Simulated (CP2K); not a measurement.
# One shape, several levels: doublet AlBNH4F−

We compute a comparison of 3 runs (PM3, GFN2-xTB, GFN1-xTB) of doublet AlBNH4F−. 

The calculation is run with CP2K 2026.2.

1 further run of the same task is left out (set aside as unsound or not needed). Runs told in other sessions of the task aren't counted.

### Step 1. The molecule

AlBNH4F− has 8 atoms, charge -1, and is taken as a doublet. As SMILES of the parent species, `[NH2][AlH][BH]F`. The shape is that of a PBE0-D4/def2-TZVP optimisation. This is one conformer, not always the lowest. That shape belongs to the parent species and isn't relaxed for this state.

Bond lengths: N1–Al2 1.770 Å, Al2–B3 2.169 Å, B3–F4 1.330 Å, N1–H5 1.008 Å, N1–H6 1.008 Å, Al2–H7 1.590 Å, B3–H8 1.208 Å. Angles: N1–Al2–B3 116.8°, Al2–B3–F4 118.5°, N1–Al2–H7 116.9°, B3–Al2–H7 126.3°, Al2–N1–H5 125.6°, Al2–N1–H6 124.3°, Al2–B3–H8 127.4°, F4–B3–H8 114.1°, H5–N1–H6 110.2°.

### Step 2. A single-point energy at PM3 (run 1)

The input, calc.inp:

```
&GLOBAL
   PROJECT_NAME calc
   RUN_TYPE ENERGY
   PRINT_LEVEL MEDIUM
&END

&FORCE_EVAL
   METHOD QS
   &DFT
      CHARGE -1
      MULTIPLICITY 2
      LSD T
      &QS
         METHOD PM3
         EPS_DEFAULT 1.0E-10
         &SE
            &COULOMB
               CUTOFF [angstrom] 50
               RC_RANGE [angstrom] 0
            &END
            &EXCHANGE
               CUTOFF [angstrom] 50
               RC_RANGE [angstrom] 0
            &END
         &END
      &END
      &POISSON
         PERIODIC NONE
         POISSON_SOLVER ANALYTIC
      &END
      &SCF
         SCF_GUESS ATOMIC
         EPS_SCF 1.0E-07
         MAX_SCF 40
         &OT
            MINIMIZER CG
            PRECONDITIONER FULL_ALL
         &END
         &OUTER_SCF
            EPS_SCF 1.0E-07
            MAX_SCF 5
         &END
      &END
      ! extra output
      &PRINT
         &MOMENTS
            PERIODIC F
            REFERENCE COM
            MAX_MOMENT 1
         &END
         &MO_CUBES
            NLUMO 3
            NHOMO -1
            WRITE_CUBE F
         &END
         &HIRSHFELD OFF
         &END
      &END
   &END
   &SUBSYS
      ! vacuum box
      &CELL
         ABC 15.4 16.3 15.6
         PERIODIC NONE
      &END
      &COORD
         SCALED T
         N    0.42829545   0.58066564   0.50274038
         Al   0.51876948   0.51988037   0.53215705
         B    0.54900325   0.41645706   0.44991987
         F    0.49693182   0.40084969   0.38391987
         H    0.40682792   0.63048773   0.53455449
         H    0.39065909   0.56996012   0.45108654
         H    0.57013312   0.54640184   0.61608013
         H    0.60934091   0.36951227   0.45655449
      &END
   &END
&END
```

Command:

```sh
$ OMP_NUM_THREADS=1 cp2k.psmp -i calc.inp -o calc.out
```

Log:

```text
CP2K| version string:                                       CP2K version 2026.2
[...]
 GLOBAL| Method name                                                        CP2K
[...]
 GLOBAL| Run type                                                         ENERGY
[...]
                             - Atoms:                                          8
[...]
                             - Spherical basis functions:                     20
[...]
 Number of electrons:                                                         12
[...]
     1 OT CG       0.15E+00    0.0     0.17042388       -24.8238947311 -2.48E+01
[...]
    17 OT CG       0.11E+01    0.0     0.00000006       -28.4683987998 -2.66E-12
  *** SCF run converged in    17 steps ***
  Core-core repulsion energy [eV]:                            967.90806890145097
  Core Hamiltonian energy [eV]:                             -1287.50976276297911
  Two-electron integral energy [eV]:                         -910.12566732043729
  Electronic energy [eV]:                                   -1742.57259642319809
  Total energy [eV]:                                         -774.66452752174689
  Atomic reference energy [eV]:                               770.48706212722573
  Heat of formation [kcal/mol]:                               -96.33464817903479
[...]
 SE_DIPOLE| Moment [Debye]          3.33864457      -0.47765841       3.05991857
 SE_DIPOLE| Derivative [a.u.]       0.00000000       0.00000000       0.00000000
 *** WARNING in qs_scf_post_se.F:140 :: Printing of MO cube files not ***
 *** implemented for Semi-Empirical method.                           ***
 ENERGY| Total FORCE_EVAL ( QS ) energy [hartree]            -28.468398799758198
[...]
```

Run time: 1.4 s. Hardware: 1 thread of Arm Neoverse V1, shared host.

### Step 3. The energy at GFN2-xTB (run 2)

The input, calc.inp:

```
&GLOBAL
  PROJECT_NAME calc
  RUN_TYPE ENERGY
  PRINT_LEVEL MEDIUM
&END GLOBAL
&FORCE_EVAL
  METHOD QS
  &DFT
    CHARGE -1
    MULTIPLICITY 2
    LSD T
    ! Quickstep
    &QS
      METHOD XTB
      EPS_DEFAULT 1.0E-10
      &XTB
        GFN_TYPE TBLITE
        &TBLITE
          METHOD GFN2
        &END TBLITE
        CHECK_ATOMIC_CHARGES F
      &END XTB
    &END QS
    &POISSON
      PERIODIC NONE
      POISSON_SOLVER ANALYTIC
    &END POISSON
    ! self-consistent field
    &SCF
      SCF_GUESS ATOMIC
      EPS_SCF 1.0E-06
      MAX_SCF 150
      ADDED_MOS 4
      &DIAGONALIZATION
        ALGORITHM STANDARD
      &END DIAGONALIZATION
      &MIXING
        METHOD DIRECT_P_MIXING
        ALPHA 0.4
      &END MIXING
      &SMEAR ON
        METHOD FERMI_DIRAC
        ELECTRONIC_TEMPERATURE [K] 300
        FIXED_MAGNETIC_MOMENT 1.0
      &END SMEAR
    &END SCF
    ! extra output
    &PRINT
      &MOMENTS
        PERIODIC F
        REFERENCE COM
        MAX_MOMENT 1
      &END MOMENTS
      &MO ON
        ENERGIES T
        OCCUPATION_NUMBERS T
        NDIGITS 6
        &EACH
          QS_SCF 0
        &END EACH
        ADD_LAST NUMERIC
      &END MO
      &HIRSHFELD OFF
      &END HIRSHFELD
    &END PRINT
  &END DFT
  &SUBSYS
    ! vacuum box
    &CELL
      ABC 11.4 12.3 11.6
      PERIODIC NONE
    &END CELL
    &COORD
      N     -1.034900     1.238000     0.178100
      Al     0.358400     0.247200     0.637000
      B      0.824000    -1.438600    -0.645900
      F      0.022100    -1.693000    -1.675500
      H     -1.365500     2.050100     0.674400
      H     -1.614500     1.063500    -0.627700
      H      1.149400     0.679500     1.946200
      H      1.753200    -2.203800    -0.542400
    &END COORD
    &TOPOLOGY
      &CENTER_COORDINATES
      &END CENTER_COORDINATES
    &END TOPOLOGY
  &END SUBSYS
&END FORCE_EVAL
```

Command:

```sh
$ OMP_NUM_THREADS=1 cp2k.psmp calc.inp > calc.out
```

Log:

```text
CP2K| version string:                                       CP2K version 2026.2
[...]
 GLOBAL| Method name                                                        CP2K
[...]
 GLOBAL| Run type                                                         ENERGY
[...]
                             - Atoms:                                          8
[...]
                             - Spherical basis functions:                     25
[...]
 Number of electrons:                                                         12
[...]
  *** SCF run converged in    17 steps ***
[...]
  Fermi energy:                                                -0.00189540890398
[...]
 TB_DIPOLE| Moment [Debye]         -2.32195172       1.63808207      -0.74321333
 TB_DIPOLE| Derivative [a.u.]       0.00000000       0.00000000       0.00000000
[...]
 ENERGY| Total FORCE_EVAL ( QS ) energy [hartree]            -12.159505977339867
[...]
```

Wall time 0.3 s (1 thread of Arm Neoverse V1, shared host).

### Step 4. A single-point energy at GFN1-xTB (run 3)

The input, calc.inp:

```
&GLOBAL
  PROJECT_NAME calc
  RUN_TYPE ENERGY
  PRINT_LEVEL MEDIUM
&END GLOBAL
&FORCE_EVAL
  METHOD QS
  &DFT
    CHARGE -1
    MULTIPLICITY 2
    UKS T
    ! Quickstep
    &QS
      METHOD XTB
      EPS_DEFAULT 1.0E-10
      &XTB
        GFN_TYPE 1
        CHECK_ATOMIC_CHARGES F
      &END XTB
    &END QS
    &POISSON
      PERIODIC NONE
      POISSON_SOLVER ANALYTIC
    &END POISSON
    ! SCF settings
    &SCF
      SCF_GUESS ATOMIC
      EPS_SCF 1.0E-06
      MAX_SCF 50
      &OT
        MINIMIZER DIIS
        PRECONDITIONER FULL_ALL
      &END OT
      &OUTER_SCF
        EPS_SCF 1.0E-06
        MAX_SCF 8
      &END OUTER_SCF
    &END SCF
    &PRINT
      &MOMENTS
        PERIODIC F
        REFERENCE COM
        MAX_MOMENT 1
      &END MOMENTS
      &MO_CUBES
        NLUMO 1
        NHOMO -1
        WRITE_CUBE F
      &END MO_CUBES
      &HIRSHFELD OFF
      &END HIRSHFELD
    &END PRINT
  &END DFT
  &SUBSYS
    &CELL
      ABC 13.4 14.3 13.6
      PERIODIC NONE
    &END CELL
    &COORD
      UNIT bohr
      N     -1.9556776     2.3394809     0.3365602
      Al     0.6772778     0.4671403     1.2037555
      B      1.5571343    -2.7185600    -1.2205741
      F      0.0417629    -3.1993063    -3.1662361
      H     -2.5804210     3.8741275     1.2744313
      H     -3.0509628     2.0097237    -1.1861811
      H      2.1720512     1.2840689     3.6777850
      H      3.3130678    -4.1645784    -1.0249874
    &END COORD
    &TOPOLOGY
      &CENTER_COORDINATES
      &END CENTER_COORDINATES
    &END TOPOLOGY
  &END SUBSYS
&END FORCE_EVAL
```

Command:

```sh
$ OMP_NUM_THREADS=1 cp2k.psmp calc.inp > calc.out
```

Log:

```text
CP2K| version string:                                       CP2K version 2026.2
[...]
 GLOBAL| Method name                                                        CP2K
[...]
 GLOBAL| Run type                                                         ENERGY
[...]
                             - Atoms:                                          8
[...]
                             - Spherical basis functions:                     29
[...]
 Number of electrons:                                                         12
[...]
     1 OT DIIS     0.15E+00    0.0     0.03061809       -13.2905535105 -1.33E+01
[...]
    10 OT DIIS     0.15E+00    0.0     0.00000057       -13.3621510671 -3.57E-10
  *** SCF run converged in    10 steps ***
[...]
 TB_DIPOLE| Moment [Debye]         -1.54174864       1.07646554      -0.51130776
 TB_DIPOLE| Derivative [a.u.]       0.00000000       0.00000000       0.00000000
[...]
 ENERGY| Total FORCE_EVAL ( QS ) energy [hartree]            -13.362151067084534
[...]
```

It took 0.54 s on 1 thread of Arm Neoverse V1, shared host; peak memory 0.15 GiB.

### Step 5. All runs side by side

| run | level | SCF convergence threshold | iteration cap | energy (Eh) | wall time |
| --- | --- | --- | --- | --- | --- |
| 1 | PM3 | 1e-07 | 40 | -28.468399 | 1.4 s |
| 2 | GFN2-xTB | 1e-06 | 150 | -12.159506 | 0.3 s |
| 3 | GFN1-xTB | 1e-06 | 50 | -13.362151 | 0.54 s |

### Step 6. Summary of results

| quantity | value |
| --- | --- |
| run 3: total energy | -13.36215 Eh |
| run 3: HOMO energy (highest over α and β) | -0.99 eV |
| run 3: dispersion energy | -4.56 kJ/mol |

**Reading.** Force-field and semi-empirical energies have zeros of their own, so their totals don't compare. All runs together took 2.3 s, the longest 1.4 s.
